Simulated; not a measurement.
# MgSnSb2: the cost of one run

Code: an electronic-structure code. PAW datasets, plane waves. The cell comes from a prototype generator: it can be a known phase or a hypothetical one. Spin polarisation is off.

## Step 1: The structure to begin with

The unstrained cell was relaxed with r2SCAN; in each strained cell the atoms were relaxed again with r2SCAN. Names of k-points are those of the unstrained zone, where strain can split equivalent points. First state: -2.5 % equal strain in all directions.

The symmetry is R3m (No. 160, trigonal); a = 4.523 Å, c = 21.869 Å in the conventional setting, 32.29 Å³ an atom. Mg has 4 Sb at 2.67–2.84 Å; Sn has 4 Sb at 2.72–2.87 Å; Sb has 3 Mg at 2.67 Å and 1 Sn at 2.72 Å; Sb has 1 Mg at 2.84 Å and 3 Sn at 2.87 Å.

As a file:

Space group R3m:H (No. 160). a = 4.523 Å, b = 4.523 Å, c = 21.869 Å, α = 90.00°, β = 90.00°, γ = 120.00°
```csv
atom,site,symmetry,x,y,z
Mg,3a,3m,0.6667,0.3333,0.3233
Sn,3a,3m,0.3333,0.6667,0.1745
Sb,3a,3m,0.3333,0.6667,0.2989
Sb,3a,3m,0.0000,0.0000,0.1199
```

From earlier runs on the unstrained cell: PBE -0.17 eV, r2SCAN -0.07 eV, HSE06 0.00 eV; a = 4.639 Å, c = 22.430 Å.

## Step 2: -2.5 % equal strain in all directions: PBE

The input, input.yaml:

```yaml
crystal:
  lattice:
    - [2.2615476554, 1.3057051477, 7.2896757419]
    - [-2.2615476554, 1.3057051477, 7.2896757419]
    - [0.0, -2.6114102951, 7.289675742]
  atoms:
    - { symbol: Mg, position: [1.0100191876, 0.0100191876, 0.0100191876] }
    - { symbol: Sn, position: [0.4921308322, 0.4921308322, 0.4921308322] }
    - { symbol: Sb, position: [0.3677384772, 0.3677384772, 0.3677384772] }
    - { symbol: Sb, position: [0.880111503, 0.880111503, 0.880111503] }
kpoints:
  mp_grid: { grid: [6, 6, 6] }
  band_path:
    path:
      - [0.0, 0.0, 0.0]
      - [-0.5, -0.5, -0.5]
      - [-0.5, -0.1880552762, -0.8119447238]
      - [-0.1880552762, 0.1880552762, -0.5]
      - [0.0, 0.0, -0.5]
      - [0.0, 0.3440276381, -0.3440276381]
      - [-0.3440276381, 0.0, -0.6559723619]
      - [-0.5, 0.0, -0.5]
      - [0.0, 0.5, 0.5]
    npoints: 1
hamiltonian:
  xc: pbe
scf:
  occupations: { method: fermi_dirac, width: 0.02 }
  n_extra_bands: 5
output:
  forces: true
  stress: true
  eigenvalues: true
```

Run with:

```sh
$ dft run input.yaml --threads 2 --pin off --max-ram 2211MiB --backend cpu --events-out ev --progress --plain --runs-dir out
```

**Question.** How long does this run take on 2 threads of Arm Neoverse V2, shared host, and how much memory does it need?

About 8.2 s, with a peak of 0.42 GiB.
